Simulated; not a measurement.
# NiF3: the cost of one run

Method: DFT PBE, scalar-relativistic, plane waves, PAW, unless a step names another level.

8 further runs of the same task are left out: 6 that didn't finish, 2 set aside as unsound or not needed.

## Step 1: Starting point

The structure is tetragonal, space group I4/mcm (No. 140). Conventional cell: a = 5.143 Å, b = 5.143 Å, c = 7.521 Å, α = 90.00°, β = 90.00°, γ = 90.00°. Ni (site symmetry 4/m) is surrounded by 6 F at 1.88 Å. Around F (site symmetry m2m) lie 2 Ni at 1.88 Å. Around F (site symmetry 422) lie 2 Ni at 1.88 Å.

Coordinates:

```xyz
8
Lattice="-2.5714 2.5714 3.7605 2.5714 -2.5714 3.7605 2.5714 2.5714 -3.7605" Properties=species:S:1:pos:R:3 pbc="T T T"
Ni    0.0000    0.0000    0.0000
Ni    0.0000    0.0000    3.7605
F     0.9412    3.5125    0.0000
F     1.6302    0.9412    0.0000
F     1.6302   -0.9412    3.7605
F     0.9412    1.6302    3.7605
F     0.0000    0.0000    1.8803
F     0.0000    0.0000    5.6408
```

It came out lowest among 22 distinct ends of the trial cells. At a tolerance of 0.05 Å it has space group I4/mcm (No. 140). Site moments: 0.8 0.8 0.0 0.0 0.0 0.0 0.0 0.0 μB.

## Step 2: A stricter relaxation, on the response runs' mesh and smearing

File input.yaml:

```yaml
crystal:
  lattice:
    - [-2.5713691166, 2.5713691166, 3.760505893]
    - [2.5713691166, -2.5713691166, 3.760505893]
    - [2.5713691166, 2.5713691166, -3.760505893]
  atoms:
    - { symbol: Ni, position: [0.0, 0.0, 0.0], spin: 0.87 }
    - { symbol: Ni, position: [0.5, 0.5, 0.0], spin: 0.87 }
    - { symbol: F, position: [0.6830111836, 0.1830111836, 0.8660223673] }
    - { symbol: F, position: [0.1830111836, 0.3169888164, 0.5] }
    - { symbol: F, position: [0.3169888164, 0.8169888164, 0.1339776327] }
    - { symbol: F, position: [0.8169888164, 0.6830111836, 0.5] }
    - { symbol: F, position: [0.25, 0.25, 0.0] }
    - { symbol: F, position: [0.75, 0.75, 0.0] }
basis:
  ecutwfc: 420
kpoints:
  mp_grid: { grid: [8, 8, 8] }
hamiltonian:
  xc: pbe
scf:
  occupations: { method: gaussian, width: 0.1 }
output:
  forces: true
  stress: true
  eigenvalues: true
  populations: true
magnetization:
  spin_polarized: true
relax:
  adjacent_minimum: "off"
  f_tol: 0.001
  max_steps: 60
  cell: { stress_tol: 0.01 }
```

Launch:

```sh
> dft run input.yaml --threads 3 --pin off --max-ram 7680MiB --backend cpu --events-out ev --progress --plain --runs-dir out
```

**Question.** How long does this run take on 3 threads of Intel Xeon at 2.70GHz, shared host, and how much memory does it need?

About 75 s, with a peak of 0.74 GiB.
